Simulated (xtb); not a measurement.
# C3H5Br (bromocyclopropane): GFN2-xTB

What is the vertical singlet–triplet gap of C3H5Br (bromocyclopropane) at GFN2-xTB? 

The calculation is run with xtb 6.7.1.

9 further runs of the same task are left out: 9 set aside as unsound or not needed.

### Step 1. Starting point

C3H5Br: 9 atoms, total charge 0, spin state singlet. As SMILES, `BrC1CC1`. The coordinates come from a GFN2-xTB relaxation.

Bond lengths: Br1–C2 1.930 Å, C2–C3 1.493 Å, C2–C4 1.493 Å, C3–C4 1.500 Å, C2–H5 1.080 Å, C3–H6 1.080 Å, C3–H7 1.080 Å, C4–H8 1.080 Å, C4–H9 1.080 Å. Some angles: Br1–C2–C3 119.0°, Br1–C2–C4 119.1°, C3–C2–C4 60.3°, C2–C3–C4 59.8°, C2–C4–C3 59.8°, Br1–C2–H5 110.2°, C3–C2–H5 120.3°, C4–C2–H5 120.3°, C2–C3–H6 118.2°, C2–C3–H7 117.8°.

### Step 2. Energy and forces at GFN2-xTB

start.xyz

```xyz
9

Br    -1.08307000    -0.28799000    -2.14028000
C     -0.38779000     0.47984000    -0.51186000
C      0.89953000    -0.03659000     0.03971000
C     -0.39419000    -0.33875000     0.73625000
H     -0.61328000     1.53520000    -0.47207000
H      1.39309000    -0.84162000    -0.48424000
H      1.57943000     0.67507000     0.48402000
H     -0.77671000    -1.34717000     0.68188000
H     -0.61700000     0.16200000     1.66658000
```

On the command line:

```bash
$ xtb start.xyz --json --grad --gfn 2 --parallel 1 > run.log 2> xtb.err
```

Output:

```text
* xtb version 6.7.1
[...]
          :  # basis functions                  27          :
[...]
          :  # electrons                        24          :
[...]
          :  Hamiltonian                  GFN2-xTB          :
[...]
          :  net charge                          0          :
          :  unpaired electrons                  0          :
[...]
   *** convergence criteria satisfied after 11 iterations ***
[...]
         ::                     SUMMARY                     ::
         :::::::::::::::::::::::::::::::::::::::::::::::::::::
         :: total energy             -13.024418841648 Eh    ::
         :: gradient norm              0.000751656243 Eh/a0 ::
         :: HOMO-LUMO gap              5.099717919803 eV    ::
         ::.................................................::
         :: SCC energy               -13.171221171976 Eh    ::
         :: -> isotropic ES            0.006050906997 Eh    ::
         :: -> anisotropic ES          0.001336297841 Eh    ::
         :: -> anisotropic XC          0.004268219674 Eh    ::
         :: -> dispersion             -0.004581792430 Eh    ::
         :: repulsion energy           0.146802330328 Eh    ::
         :: add. restraining           0.000000000000 Eh    ::
         :: total charge               0.000000000000 e     ::
         :::::::::::::::::::::::::::::::::::::::::::::::::::::
[...]
        12        2.0000           -0.4013688             -10.9218 (HOMO)
        13                         -0.2139577              -5.8221 (LUMO)
[...]
     #   Z          covCN         q      C6AA      α(0)
     1  35 Br       0.977    -0.188   190.239    22.239
     2   6 C        3.796     0.062    19.538     6.294
     3   6 C        3.836    -0.064    21.692     6.626
     4   6 C        3.836    -0.064    21.693     6.626
     5   1 H        0.926     0.049     2.332     2.388
     6   1 H        0.926     0.058     2.221     2.331
     7   1 H        0.926     0.044     2.397     2.421
     8   1 H        0.926     0.058     2.221     2.331
     9   1 H        0.926     0.044     2.397     2.421
[...]
     #   Z sym  total        # sym  WBO       # sym  WBO       # sym  WBO
 ---------------------------------------------------------------------------
     1  35 Br   1.038 --     2 C    0.960
     2   6 C    3.902 --     4 C    0.982     3 C    0.982     5 H    0.971
                             1 Br   0.960
     3   6 C    3.945 --     2 C    0.982     4 C    0.981     6 H    0.978
                             7 H    0.977
     4   6 C    3.945 --     2 C    0.982     3 C    0.981     8 H    0.978
                             9 H    0.977
     5   1 H    0.998 --     2 C    0.971
     6   1 H    0.997 --     3 C    0.978
     7   1 H    0.998 --     3 C    0.977
     8   1 H    0.997 --     4 C    0.978
     9   1 H    0.998 --     4 C    0.977
 ---------------------------------------------------------------------------
[...]
molecular dipole:
                 x           y           z       tot (Debye)
 q only:        0.370       0.176       0.765
   full:        0.565       0.456       1.250       3.675
molecular quadrupole (traceless):
[...]
          | TOTAL ENERGY              -13.024418841648 Eh   |
          | GRADIENT NORM               0.000751656243 Eh/α |
          | HOMO-LUMO GAP               5.099717919803 eV   |
           -------------------------------------------------
[...]
```

Standard error:

```text
normal termination of xtb
```

Wall time 0.038 s (1 thread of Intel Xeon Platinum 8259CL at 2.50GHz (Skylake/Cascade Lake), shared host).

### Step 3. The triplet, same level

mol.coord

```
$coord
     -2.046705673798     -0.544222226631     -4.044543030014  br
     -0.732816893869      0.906766183640     -0.967275214151  c
      1.699865340885     -0.069145078900      0.075041024409  c
     -0.744911141066     -0.640144724717      1.391310859256  c
     -1.158931237710      2.901107546525     -0.892083011652  h
      2.632558566955     -1.590431301008     -0.915080978589  h
      2.984690133018      1.275697414951      0.914665238841  h
     -1.467769178258     -2.545782343312      1.288566449860  h
     -1.165961018894      0.306135632189      3.149379764779  h
$end
```

On the command line:

```bash
$ xtb mol.coord -u 2 --gfn 2 --grad -P 1 > xtb.out
```

Output, cut to the lines that bear on the results:

```text
* xtb version 6.7.1
[...]
          :  # basis functions                  27          :
[...]
          :  # electrons                        24          :
[...]
          :  Hamiltonian                  GFN2-xTB          :
[...]
          :  net charge                          0          :
          :  unpaired electrons                  2          :
[...]
   *** convergence criteria satisfied after 16 iterations ***
[...]
         ::                     SUMMARY                     ::
         :::::::::::::::::::::::::::::::::::::::::::::::::::::
         :: total energy             -12.829529430991 Eh    ::
         :: gradient norm              0.127816396183 Eh/a0 ::
         :: HOMO-LUMO gap              3.550777819722 eV    ::
         ::.................................................::
         :: SCC energy               -12.976331761315 Eh    ::
         :: -> isotropic ES            0.001657428765 Eh    ::
         :: -> anisotropic ES         -0.000592213180 Eh    ::
         :: -> anisotropic XC         -0.008598648458 Eh    ::
         :: -> dispersion             -0.004670694282 Eh    ::
         :: repulsion energy           0.146802330324 Eh    ::
         :: add. restraining           0.000000000000 Eh    ::
         :: total charge               0.000000000000 e     ::
         :::::::::::::::::::::::::::::::::::::::::::::::::::::
[...]
        13        1.0000           -0.2214545              -6.0261 (HOMO)
        14                         -0.0909659              -2.4753 (LUMO)
[...]
molecular dipole:
                 x           y           z       tot (Debye)
 q only:        0.296      -0.007       0.547
   full:        0.760       0.532       1.646       4.802
molecular quadrupole (traceless):
[...]
          | TOTAL ENERGY              -12.829529430991 Eh   |
          | GRADIENT NORM               0.127816396183 Eh/α |
          | HOMO-LUMO GAP               3.550777819722 eV   |
           -------------------------------------------------
[...]
```

Standard error:

```text
normal termination of xtb
```

It took 0.042 s on 1 thread of Intel Xeon Platinum 8259CL at 2.50GHz (Skylake/Cascade Lake), shared host.

### Step 4. Outcome

Level: GFN2-xTB.

| quantity | value |
| --- | --- |
| singlet: total energy | -13.02442 Eh |
| singlet: dipole moment | 3.67 D |
| singlet: HOMO energy | -10.92 eV |
| singlet: LUMO energy | -5.82 eV |
| singlet: HOMO–LUMO gap | 5.10 eV |
| singlet: dispersion energy | -12.03 kJ/mol |
| singlet: largest force on an atom | 0.023 eV/Å |
| singlet: mean polarisability (D4 model) | 53.7 bohr³ |
| triplet: total energy | -12.82953 Eh |
| triplet: dipole moment | 4.80 D |
| triplet: HOMO energy (partly filled) | -6.03 eV |
| triplet: LUMO energy | -2.48 eV |
| triplet: dispersion energy | -12.26 kJ/mol |
| triplet: largest force on an atom | 5.240 eV/Å |
| triplet: mean polarisability (D4 model) | 54.0 bohr³ |
| vertical energy of the triplet above the singlet | 5.303 eV |

**Reading.** The method runs without spin polarisation, so open shells lack the exchange term that lowers high spin: such gaps come out too high and can have the wrong sign. At this shape the triplet lies 5.30 eV (512 kJ/mol) above the singlet.
